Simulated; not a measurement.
# PBE/STO-3G run of P2H4 (diphosphine)

What is the electronic atomisation energy of P2H4 (diphosphine) at PBE/STO-3G? 

The calculation is run with an electronic-structure code.

31 further runs of the same task are left out: 31 set aside as unsound or not needed.

## Step 1: The structure to begin with

P2H4 has 6 atoms, charge 0, and is taken as a singlet. SMILES: `PP`. Geometry: relaxed at PBE0-D4/def2-TZVP. This is one conformer, not always the lowest.

Bond lengths: P1–P2 2.227 Å, P1–H3 1.422 Å, P1–H4 1.422 Å, P2–H5 1.422 Å, P2–H6 1.422 Å. Angles: P1–P2–H5 93.6°, P1–P2–H6 93.6°, P2–P1–H3 93.6°, P2–P1–H4 93.6°, H5–P2–H6 92.0°, H3–P1–H4 92.0°.

## Step 2: A single-point energy at PBE/STO-3G

input.yaml

```yaml
crystal:
  periodic: [false, false, false]
  atoms:
    - {symbol: P, position_ang: [0.365100, -1.048800, -0.082300]}
    - {symbol: P, position_ang: [-0.365200, 1.049100, 0.078100]}
    - {symbol: H, position_ang: [-0.497000, -1.521600, 0.945000]}
    - {symbol: H, position_ang: [-0.572100, -1.392900, -1.094900]}
    - {symbol: H, position_ang: [0.502800, 1.524600, -0.942900]}
    - {symbol: H, position_ang: [0.566400, 1.389600, 1.097000]}
basis:
  gaussian:
    orbitals: STO-3G
hamiltonian:
  xc: {name: PBE}
accuracy: high
```

On the command line:

```
$ dft run input.yaml --threads 1 --pin off --max-ram 2610MiB --events-out events.jsonl --progress --plain --runs-dir runs
```

What it wrote:

```text
Warning: RAYON_NUM_THREADS=1 ignored (pool sized by the plan → 1); use --threads N
Functional definition: PBE
  name "PBE"
  parameter kappa = 0.804
  parameter beta = 0.06672455060314922
  exchange = pbe_x(kappa = kappa, mu = beta*pi^2/3)
  correlation = pbe_c(beta = beta)
395 factors; integrals over basis functions are off by at most 6.6e-9 eV
mean field evaluation 1: about -18421.9151 eV, gradient 1.2e1 eV
mean field evaluation 2: about -18422.0183 eV, gradient 9.8e0 eV
mean field evaluation 4: about -18422.4171 eV, gradient 1.2e-2 eV
mean field evaluation 8: about -18422.3696 eV, gradient 1.7e-3 eV
mean field evaluation 16: about -18422.3696 eV, gradient 1.4e-8 eV
mean field -18422.36963194 eV, -677.0095968432 hartree, gradient 1.4e-8 eV, S^2 0.000000; 0 other end points of the search recorded, 0 dependent functions left out
reference -18422.36963377 eV, -677.0095969104 hartree; 17, 17 occupied and 5, 5 virtual orbitals, 395 factors
Total energy: -18422.36963377 eV, -677.0095969104 hartree
```

Run time: 1.1 s. Hardware: 1 thread of Arm Neoverse V2, shared host; peak memory 0.098 GiB.

## Step 3: The H atom

job.yaml

```yaml
crystal:
  periodic: [false, false, false]
  atoms:
    - {symbol: H, position_ang: [0.000000, 0.000000, 0.000000]}
basis:
  gaussian: {orbitals: STO-3G}
total_charge: 0
magnetization: {spin_polarized: true, initial_magnetization: 1}
hamiltonian: {xc: pbe}
accuracy: high
```

Run the same way, it converges to -0.46438 Eh (log not shown).

## Step 4: The P atom

molecule.yaml

```yaml
crystal:
  periodic: [false, false, false]
  atoms:
    - symbol: P
      position_ang: [0.000000, 0.000000, 0.000000]
basis:
  gaussian: {orbitals: STO-3G}
hamiltonian: {xc: {name: PBE}}
magnetization: {spin_polarized: true, initial_magnetization: 3}
accuracy: high
```

Run the same way, it converges to -337.17909 Eh (log not shown).

## Step 5: What came out

Level: PBE/STO-3G.

| quantity | value |
| --- | --- |
| molecule: total energy | -677.00960 Eh |
| H atom: total energy | -0.46438 Eh |
| H atom: ⟨S²⟩ | 0.750 |
| P atom: total energy | -337.17909 Eh |
| P atom: ⟨S²⟩ | 3.750 |
| electronic atomisation energy | 21.604 eV |

Taking the molecule apart into free atoms costs 21.60 eV (498 kcal/mol), before zero-point energy and without spin-orbit coupling. In a minimal basis such a difference can be off by several eV, whatever the method.
